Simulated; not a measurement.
# LaAgSO (LaOFeAs type): an atom of S hops into a vacancy, part 2 of 3

One S atom is taken out of a 2×1×1 supercell of LaAgSO (LaOFeAs type). How high is the barrier for its neighbour S15, 4.09 Å away, to move into the hole?

DFT PBE, scalar-relativistic, plane waves, PAW. Earlier steps stand in the parts before.

## 5. Relaxing the second end

S15 now sits on the site that was empty.

input.yaml

```yaml
crystal:
  lattice:
    - [8.1793646357, 0.0, 0.0]
    - [0.0, 4.0896823178, 0.0]
    - [0.0, 0.0, 9.1013459644]
  atoms:
    - { symbol: La, position: [0.25, 0.0, 0.1351884647] }
    - { symbol: La, position: [0.5, 0.5, 0.8648115353] }
    - { symbol: Ag, position: [0.0, 1.0, 0.5] }
    - { symbol: Ag, position: [0.25, 0.5, 0.5] }
    - { symbol: O, position: [0.5, 0.0, 0.0] }
    - { symbol: O, position: [0.25, 0.5, 0.0] }
    - { symbol: S, position: [0.25, 0.0, 0.6924168773] }
    - { symbol: La, position: [0.75, 0.0, 0.1351884647] }
    - { symbol: La, position: [1.0, 0.5, 0.8648115353] }
    - { symbol: Ag, position: [0.5, 1.0, 0.5] }
    - { symbol: Ag, position: [0.75, 0.5, 0.5] }
    - { symbol: O, position: [1.0, 0.0, 0.0] }
    - { symbol: O, position: [0.75, 0.5, 0.0] }
    - { symbol: S, position: [0.75, 0.0, 0.6924168773] }
    - { symbol: S, position: [0.0, 0.5, 0.3075831227] }
basis:
  ecutwfc: 420
  ecutrho_ratio: 4
kpoints:
  mp_grid: { grid: [2, 4, 2] }
hamiltonian:
  xc: pbe
scf:
  occupations: { method: gaussian, width: 0.05 }
output:
  forces: true
  stress: true
  eigenvalues: true
relax:
  f_tol: 0.03
  max_steps: 30
```

Started as:

```console
dft run input.yaml --threads 8 --pin off --max-ram 12288MiB --backend cpu --events-out ev --progress --plain --runs-dir out
```

Output (excerpt; [...] marks lines left out):

```text
Warning: output.stress: scf.convergence.dr2_threshold = 1e-7 eV (the SCF's general default) is looser than the 1.5e-9 eV advised for a printed stress (1e-10 eV for each atom of the cell: 15). What an SCF threshold leaves in a stress goes as its square root, and in the free energy as the [...]
Warning: RAYON_NUM_THREADS=8 ignored (pool sized by the plan → 8); use --threads N
[...]
Pseudopotentials: kind: paw
Pseudopotential: La, paw, valence charge 11, recommended cutoff 420 eV (normal), La.paw
Pseudopotential: Ag, paw, valence charge 19, recommended cutoff 420 eV (normal), Ag.paw
[...]
relax step   5: F+E_penalty+E_count = -60358.69144249 eV  Δ(F+E_penalty+E_count) = -8.374e-3 eV  max|allowed force component| = 4.775e-2 eV/Å  Δτ_max = 0.0271 Å  (5 SCF iters, dr2 threshold 2.44e-6 eV, accepted)
[...]
relax step   6: F+E_penalty+E_count = -60358.69366455 eV  Δ(F+E_penalty+E_count) = -2.222e-3 eV  max|allowed force component| = 2.620e-2 eV/Å  Δτ_max = 0.0413 Å  (7 SCF iters, accepted)
SCF iter   1: F=—  HF=-60358.694825 eV  |F-HF|=—  |Δ(HF+E_count)|=         —  Δρ=7.63e-4  dr2=1.15e-3  ethr=1.04e-5  ⟨swp⟩=3.0  Hψ=2426  notcnv=0  defer=132
[...]
```

## 6. The output, continued: one S removed and a neighbour moved into its place, atoms relaxed

Output, continued:

```text
SCF iter   2: F=—  HF=-60358.694597 eV  |F-HF|=—  |Δ(HF+E_count)|=   2.27e-4  Δρ=3.67e-4  dr2=2.76e-4  ethr=7.07e-7  ⟨swp⟩=2.0  Hψ=2044  notcnv=0  defer=134
SCF iter   3: F=—  HF=-60358.694568 eV  |F-HF|=—  |Δ(HF+E_count)|=   2.89e-5  Δρ=9.74e-5  dr2=3.49e-5  ethr=1.70e-7  ⟨swp⟩=2.0  Hψ=2001  notcnv=0  defer=134
SCF iter   4: F=—  HF=-60358.694830 eV  |F-HF|=—  |Δ(HF+E_count)|=   2.62e-4  Δρ=7.30e-5  dr2=1.50e-5  ethr=2.15e-8  ⟨swp⟩=2.0  Hψ=1785  notcnv=0  defer=134
SCF iter   5: F=—  HF=-60358.694828 eV  |F-HF|=—  |Δ(HF+E_count)|=   2.23e-6  Δρ=1.87e-5  dr2=1.35e-6  ethr=9.28e-9  ⟨swp⟩=2.0  Hψ=1750  notcnv=0  defer=134
SCF iter   6: F=—  HF=-60358.694828 eV  |F-HF|=—  |Δ(HF+E_count)|=   1.48e-7  Δρ=9.37e-6  dr2=2.89e-7  ethr=8.36e-10  ⟨swp⟩=2.0  Hψ=1779  notcnv=0  defer=134
SCF iter   7: F=-60358.694828 eV  HF=-60358.694828 eV  |F-HF|=2.93e-8  |Δ(HF+E_count)|=   9.00e-8  Δρ=3.72e-6  dr2=5.45e-8  ethr=6.17e-11  ⟨swp⟩=13.2  Hψ=5975  notcnv=0
SCF 7 converged in 7 iterations: F = -60358.694828 eV  dr2 = 5.45e-8
relax step   7: F+E_penalty+E_count = -60358.69482830 eV  Δ(F+E_penalty+E_count) = -1.164e-3 eV  max|allowed force component| = 2.682e-2 eV/Å  Δτ_max = 0.0375 Å  (7 SCF iters, accepted)
SCF iter   1: F=—  HF=-60358.695529 eV  |F-HF|=—  |Δ(HF+E_count)|=         —  Δρ=6.10e-4  dr2=5.60e-4  ethr=4.91e-6  ⟨swp⟩=3.1  Hψ=2607  notcnv=0  defer=129
preconditioner: auto → Resta (q_TF=auto, 2.456 Å⁻¹)  ε∞=6.8  [insulator: Δε(μ)=0.686 eV  Ē_g=9.743 eV  σ=0.050 eV  W_gap=1.00  n_scr=78 (ndim 8)  ℏωp=23.5 eV  f_vac=0.017  D(μ)=0.00/eV (n_scr^D=0)  ε∞_Penn≈6.8]
SCF iter   2: F=—  HF=-60358.695402 eV  |F-HF|=—  |Δ(HF+E_count)|=   1.27e-4  Δρ=2.94e-4  dr2=1.30e-4  ethr=3.45e-7  ⟨swp⟩=2.0  Hψ=1955  notcnv=0  defer=129
SCF iter   3: F=—  HF=-60358.695414 eV  |F-HF|=—  |Δ(HF+E_count)|=   1.16e-5  Δρ=7.22e-5  dr2=1.55e-5  ethr=8.01e-8  ⟨swp⟩=2.0  Hψ=1996  notcnv=0  defer=129
SCF iter   4: F=—  HF=-60358.695650 eV  |F-HF|=—  |Δ(HF+E_count)|=   2.36e-4  Δρ=4.80e-5  dr2=6.63e-6  ethr=9.60e-9  ⟨swp⟩=2.0  Hψ=1804  notcnv=0  defer=129
SCF iter   5: F=—  HF=-60358.695649 eV  |F-HF|=—  |Δ(HF+E_count)|=   6.58e-7  Δρ=1.45e-5  dr2=7.66e-7  ethr=4.09e-9  ⟨swp⟩=2.0  Hψ=1758  notcnv=0  defer=129
SCF iter   6: F=—  HF=-60358.695650 eV  |F-HF|=—  |Δ(HF+E_count)|=   7.22e-8  Δρ=7.65e-6  dr2=1.83e-7  ethr=4.73e-10  ⟨swp⟩=2.0  Hψ=1819  notcnv=0  defer=129
SCF iter   7: F=-60358.695650 eV  HF=-60358.695650 eV  |F-HF|=5.60e-9  |Δ(HF+E_count)|=   3.35e-8  Δρ=2.13e-6  dr2=2.04e-8  ethr=6.17e-11  ⟨swp⟩=12.5  Hψ=5756  notcnv=0
SCF 8 converged in 7 iterations: F = -60358.695650 eV  dr2 = 2.04e-8
relax step   8: F+E_penalty+E_count = -60358.69564956 eV  Δ(F+E_penalty+E_count) = -8.213e-4 eV  max|allowed force component| = 2.754e-2 eV/Å  Δτ_max = 0.0257 Å  (7 SCF iters, accepted)
SCF converged after 7 iterations
Free energy (F): -60358.695650 eV
Harris-Foulkes:  -60358.695650 eV  (|F-HF|=5.60e-9)
Internal energy: -60358.695650 eV  (E = F + TS)
E sigma→0 (E₀):  -60358.695650 eV
Fermi energy:    10.999479 eV
--- Per-component energies (eV) ---
  E_band       = -1445.082717
  E_kinetic    = 3895.928140
  E_local      = -17697.945138  (includes V_loc(G=0)·N_el)
  E_nonlocal   = 986.177782
  E_hartree    = 7802.834976
  E_xc         = -1882.997060
  E_vxc        = -2168.021582  (∫ρ·V_xc dr)
  E_paw        = -39712.943505  (= ΣΔE_a)
  E_vpaw       = -2066.899806  (= ΣTr[D̂ρ^β])
  E_aug_tail   = 0.010963  (compensation charges beyond the density's cutoff)
  E_ewald      = -13749.761807
  E_smearing   = -0.000000  (= −TS)
  E_closure    = 0.000000  (closes the sum)
  Σ components = -60358.695650   (vs F -60358.695650, Δ=0.00e0)
--- Forces (eV/Å), atoms counted from 1 ---
  atom   1  La    -0.01246837     0.00000000     0.02740271
  atom   2  La     0.00000000     0.00000000     0.01584404
  atom   3  Ag     0.00000000     0.00000000    -0.01051322
  atom   4  Ag     0.01767325     0.00000000     0.01221293
  atom   5  O      0.00000000     0.00000000    -0.02187696
  atom   6  O     -0.01802532     0.00000000    -0.02525899
  atom   7  S     -0.00276978     0.00000000    -0.00740369
  atom   8  La     0.01246837     0.00000000     0.02740271
  atom   9  La     0.00000000     0.00000000     0.02754308
  atom  10  Ag     0.00000000     0.00000000     0.00533148
  atom  11  Ag    -0.01767325     0.00000000     0.01221293
  atom  12  O      0.00000000     0.00000000    -0.01710874
  atom  13  O      0.01802532     0.00000000    -0.02525899
  atom  14  S      0.00276978     0.00000000    -0.00740369
  atom  15  S      0.00000000     0.00000000    -0.01308827
  max |Σ_I F_I| component: 3.73e-5 eV/Å
--- Stress (GPa, compression-positive) ---
       -1.585831       0.000000       0.000000
        0.000000      -1.296223       0.000000
        0.000000       0.000000      -2.478961
  P = ⅓ Tr σ = -1.7870 GPa (-17.870 kbar)
--- Band table (eV; the first three rows and the last of 12) ---
  k-point 0: bands = ["-80.6717", "-80.6558", "-80.6513", "-80.6275", "-44.2195", "-44.2128", "-44.1736", "-44.1540", "-44.1427", "-44.1366", "-44.1348", "-44.1295", "-44.1224", "-44.1106", "-44.1064", "-44.1021", "-21.3306", "-21.2341", "-21.1333", "-21.1225", "-8.3980", "-8.2089", "-8.1716", "-6.9291", "-5.1323", "-5.1298", "-4.9190", "-4.8809", "-4.8754", "-4.8699", "-4.8517", "-4.7059", "-4.7003", "-3.9157", "-3.6619", "-3.5285", "-1.6149", "-1.4382", "-1.2545", "5.2087", "5.4675", "5.6073", "5.8563", "5.9065", "6.0664", "6.0981", "6.1260", "6.4503", "6.4614", "6.4888", "6.5259", "6.5818", "6.6110", "6.6980", "6.7262", "6.7573", "6.7895", "6.8697", "7.0271", "7.0387", "7.0421", "7.1450", "7.1560", "7.1813", "7.3929", "7.4167", "7.5157", "7.5823", "7.7560", "7.8458", "7.9869", "8.0083", "8.0335", "8.4330", "8.9934", "9.1455", "9.3238", "9.3970", "9.4384", "9.7431", "9.8823", "12.1257", "12.1833", "12.7064", "12.8442", "13.1096", "13.2196", "13.3254", "13.3636", "13.3903", "13.4202", "13.5367", "13.5534", "13.5544", "13.6040", "13.6187", "13.6254", "13.6343"]
  k-point 1: bands = ["-80.6717", "-80.6558", "-80.6513", "-80.6275", "-44.2195", "-44.2127", "-44.1736", "-44.1540", "-44.1427", "-44.1366", "-44.1348", "-44.1295", "-44.1224", "-44.1106", "-44.1064", "-44.1021", "-21.3305", "-21.2341", "-21.1332", "-21.1225", "-8.3980", "-8.2085", "-8.1718", "-6.9291", "-5.1324", "-5.1299", "-4.9169", "-4.8783", "-4.8754", "-4.8699", "-4.8629", "-4.7057", "-4.7001", "-3.9194", "-3.6529", "-3.5190", "-1.6553", "-1.4059", "-1.2521", "5.1187", "5.4964", "5.6082", "5.8397", "5.8839", "6.0745", "6.0943", "6.1757", "6.4709", "6.4714", "6.4742", "6.5085", "6.6140", "6.6238", "6.7325", "6.7644", "6.8219", "6.8551", "6.9078", "6.9087", "6.9951", "7.0181", "7.0872", "7.1067", "7.1254", "7.3859", "7.4649", "7.5044", "7.5093", "7.8202", "7.8371", "7.8897", "8.0525", "8.0541", "8.4380", "9.0816", "9.1709", "9.2959", "9.4712", "9.7130", "9.7340", "9.7847", "12.2051", "12.3030", "12.5568", "12.6854", "13.1487", "13.2615", "13.3726", "13.3760", "13.3897", "13.4220", "13.5110", "13.5394", "13.5619", "13.6274", "13.6302", "13.6333", "13.6429"]
  k-point 2: bands = ["-80.6698", "-80.6558", "-80.6533", "-80.6276", "-44.2271", "-44.2145", "-44.1694", "-44.1668", "-44.1335", "-44.1319", "-44.1318", "-44.1270", "-44.1223", "-44.1161", "-44.1123", "-44.0936", "-21.2876", "-21.2145", "-21.1238", "-21.1104", "-8.5176", "-8.3807", "-8.2866", "-7.6030", "-5.1421", "-5.1395", "-5.0455", "-4.9660", "-4.9106", "-4.9048", "-4.8302", "-4.7389", "-4.4752", "-3.3885", "-3.3771", "-3.2531", "-1.6039", "-1.3721", "-1.2773", "5.6269", "5.7404", "5.7546", "5.7828", "5.8633", "6.0300", "6.0521", "6.1355", "6.1818", "6.3126", "6.5655", "6.5734", "6.6388", "6.6572", "6.6936", "6.7731", "6.7732", "6.9507", "6.9582", "7.0028", "7.0602", "7.1545", "7.2363", "7.3333", "7.3452", "7.4348", "7.4684", "7.6277", "7.6440", "7.7070", "7.8834", "8.0001", "8.0498", "8.0954", "8.0977", "8.2494", "8.8271", "9.0914", "9.2125", "9.3370", "9.6875", "9.8458", "12.3521", "12.5537", "12.6653", "13.0161", "13.1319", "13.2866", "13.4113", "13.4264", "13.4803", "13.4891", "13.4937", "13.5110", "13.5530", "13.5788", "13.5976", "13.6308", "13.6352"]
  k-point 11: bands = ["-80.6671", "-80.6558", "-80.6558", "-80.6276", "-44.2373", "-44.2083", "-44.1816", "-44.1605", "-44.1327", "-44.1315", "-44.1272", "-44.1225", "-44.1225", "-44.1202", "-44.1154", "-44.0880", "-21.2217", "-21.2072", "-21.1182", "-21.1047", "-8.5406", "-8.4883", "-8.4366", "-8.2144", "-5.1635", "-5.1591", "-5.1293", "-5.1185", "-4.9274", "-4.9220", "-4.8910", "-4.8862", "-3.4415", "-3.3240", "-3.2712", "-3.2678", "-1.5091", "-1.2846", "-1.2675", "5.5831", "5.6424", "5.8493", "5.9539", "6.0270", "6.1774", "6.2172", "6.2647", "6.2888", "6.3514", "6.3768", "6.3883", "6.6513", "6.7121", "6.7513", "6.8700", "6.8726", "6.9689", "7.0593", "7.1165", "7.1466", "7.1962", "7.2089", "7.2974", "7.3315", "7.3977", "7.3983", "7.4564", "7.8656", "7.9004", "7.9989", "8.0495", "8.0500", "8.0661", "8.2098", "8.3621", "8.4222", "8.6023", "9.0722", "9.0751", "9.2389", "10.6560", "11.5159", "12.5283", "12.8378", "12.9526", "13.1526", "13.3566", "13.4073", "13.4300", "13.4384", "13.4662", "13.5066", "13.5395", "13.5536", "13.5694", "13.5852", "13.6339", "13.6593"]
--- Relaxed structure (8 steps of the walk, 8 accepted, 0 SCFs on fresh bases) ---
  F+E_penalty+E_count = -60358.69564956 eV   max|allowed force component| = 2.754e-2 eV/Å
  atoms:
    - { symbol: La, position: [0.24211289278401477, 0.0, 0.13655754023420408] }
    - { symbol: La, position: [0.5, 0.5, 0.8674967389867314] }
    - { symbol: Ag, position: [-1.4934343950573384e-19, 1.0, 0.5076188105741213] }
    - { symbol: Ag, position: [0.2791716458511099, 0.5, 0.4922801624115951] }
    - { symbol: O, position: [0.5, 0.0, 0.015575838580878115] }
    - { symbol: O, position: [0.25103307944385295, 0.5, 0.007313005364351075] }
    - { symbol: S, position: [0.24861641822341343, 0.0, 0.6965086008762467] }
    - { symbol: La, position: [0.7578871072159852, 0.0, 0.13655754023420408] }
    - { symbol: La, position: [1.0, 0.5, 0.859520869884453] }
    - { symbol: Ag, position: [0.5, 1.0, 0.4604102557738105] }
    - { symbol: Ag, position: [0.7208283541488901, 0.5, 0.4922801624115951] }
    - { symbol: O, position: [1.0, 0.0, -0.0006742346119089237] }
    - { symbol: O, position: [0.7489669205561469, 0.5, 0.007313005364351075] }
    - { symbol: S, position: [0.7513835817765867, 0.0, 0.6965086008762467] }
    - { symbol: S, position: [-1.4934343950573384e-19, 0.5, 0.3171499803391211] }
```

Run time: 24 s. Hardware: 8 threads of Intel Xeon 6975P-C (Granite Rapids), shared host; peak memory 1.3 GiB.

Relaxation path:

```
step  energy from step 1 (eV/cell)  largest force component (eV/Å)
   1                        0.0000                          0.8568
   2                       -0.1343                          1.3673
   3                       -0.3132                          0.4174
   4                       -0.3552                          0.1618
   5                       -0.3636                          0.0478
   6                       -0.3658                          0.0262
   7                       -0.3670                          0.0268
   8                       -0.3678                          0.0275
```

Step 1 is the start.

Largest move: Ag10, 0.36 Å.

## 7. Nudged elastic band

crystal.atoms is the relaxed first end and neb.final_atoms the relaxed second end.

input.yaml

```yaml
crystal:
  lattice:
    - [8.1793646357, 0.0, 0.0]
    - [0.0, 4.0896823178, 0.0]
    - [0.0, 0.0, 9.1013459644]
  atoms:
    - { symbol: La, position: [0.2578870997, 0.0, 0.1365575331] }
    - { symbol: La, position: [0.5, 0.5, 0.8595208491] }
    - { symbol: Ag, position: [0.0, 1.0, 0.4604098368] }
    - { symbol: Ag, position: [0.2208282245, 0.5, 0.4922805394] }
    - { symbol: O, position: [0.5, 0.0, -0.0006742608] }
    - { symbol: O, position: [0.2489669033, 0.5, 0.007313024] }
    - { symbol: S, position: [0.2513836578, 0.0, 0.696508597] }
    - { symbol: La, position: [0.7421129003, 0.0, 0.1365575331] }
    - { symbol: La, position: [1.0, 0.5, 0.8674967399] }
    - { symbol: Ag, position: [0.5, 1.0, 0.5076185571] }
    - { symbol: Ag, position: [0.7791717755, 0.5, 0.4922805394] }
    - { symbol: O, position: [1.0, 0.0, 0.0155757719] }
    - { symbol: O, position: [0.7510330967, 0.5, 0.007313024] }
    - { symbol: S, position: [0.7486163422, 0.0, 0.696508597] }
    - { symbol: S, position: [0.5, 0.5, 0.3171499965] }
basis:
  ecutwfc: 420
  ecutrho_ratio: 4
kpoints:
  mp_grid: { grid: [2, 4, 2] }
hamiltonian:
  xc: pbe
scf:
  occupations: { method: gaussian, width: 0.05 }
output:
  forces: true
  stress: false
  eigenvalues: true
neb:
  images: 5
  climbing: immediate
  f_tol: 0.08
  max_iterations: 30
  order_check: false
  final_atoms:
    - { symbol: La, position: [0.24211289, 0.0, 0.13655754] }
    - { symbol: La, position: [0.5, 0.5, 0.86749674] }
    - { symbol: Ag, position: [0.0, 1.0, 0.50761881] }
    - { symbol: Ag, position: [0.27917165, 0.5, 0.49228016] }
    - { symbol: O, position: [0.5, 0.0, 0.01557584] }
    - { symbol: O, position: [0.25103308, 0.5, 0.007313] }
    - { symbol: S, position: [0.24861642, 0.0, 0.6965086] }
    - { symbol: La, position: [0.75788711, 0.0, 0.13655754] }
    - { symbol: La, position: [1.0, 0.5, 0.85952087] }
    - { symbol: Ag, position: [0.5, 1.0, 0.46041025] }
    - { symbol: Ag, position: [0.72082835, 0.5, 0.49228016] }
    - { symbol: O, position: [1.0, 0.0, -0.00067424] }
    - { symbol: O, position: [0.74896692, 0.5, 0.007313] }
    - { symbol: S, position: [0.75138358, 0.0, 0.6965086] }
    - { symbol: S, position: [0.0, 0.5, 0.31714998] }
```

Started as:

```console
dft run input.yaml --threads 8 --pin off --max-ram 12288MiB --backend cpu --events-out ev --progress --plain --runs-dir out
```

Output (excerpt; [...] marks lines left out):

```text
Warning: neb: disabling space-group detection — the band's intermediate images generally break the endpoint symmetry, so no spatial operation reduces the k-mesh or symmetrises the density, except that a semilocal band can use its path's symmetry ahead of convergence; time reversal is [...]
Warning: RAYON_NUM_THREADS=8 ignored (pool sized by the plan → 8); use --threads N
[...]
Pseudopotentials: kind: paw
Pseudopotential: La, paw, valence charge 11, recommended cutoff 420 eV (normal), La.paw
Pseudopotential: Ag, paw, valence charge 19, recommended cutoff 420 eV (normal), Ag.paw
[...]
Symmetry: 1 space group operations
k-points: 12 of 16 (time reversal used)
[...]
SCF iter   1: F=—  HF=-60358.692695 eV  |F-HF|=—  |Δ(HF+E_count)|=         —  Δρ=2.70e-3  dr2=4.84e-2  ethr=1.77e-3  ⟨swp⟩=9.2  Hψ=5008  notcnv=0
[...]
NEB image 6
[...]
NEB end point (image 0): max|allowed force component| = 2.755e-2 eV/Å (the criterion of neb.relax_end_points is 1.600e-2)
NEB end point (image 6): max|allowed force component| = 2.755e-2 eV/Å (the criterion of neb.relax_end_points is 1.600e-2)
NEB image 1
[...]
NEB image 2
[...]
SCF iter   6: F=—  HF=-60353.010473 eV  |F-HF|=—  |Δ(HF+E_count)|=   2.49e-6  Δρ=8.55e-5  dr2=2.65e-5  ethr=1.37e-7  ⟨swp⟩=2.0  Hψ=1763  notcnv=0  defer=43
```

(Part 2 of 3 ends here.)
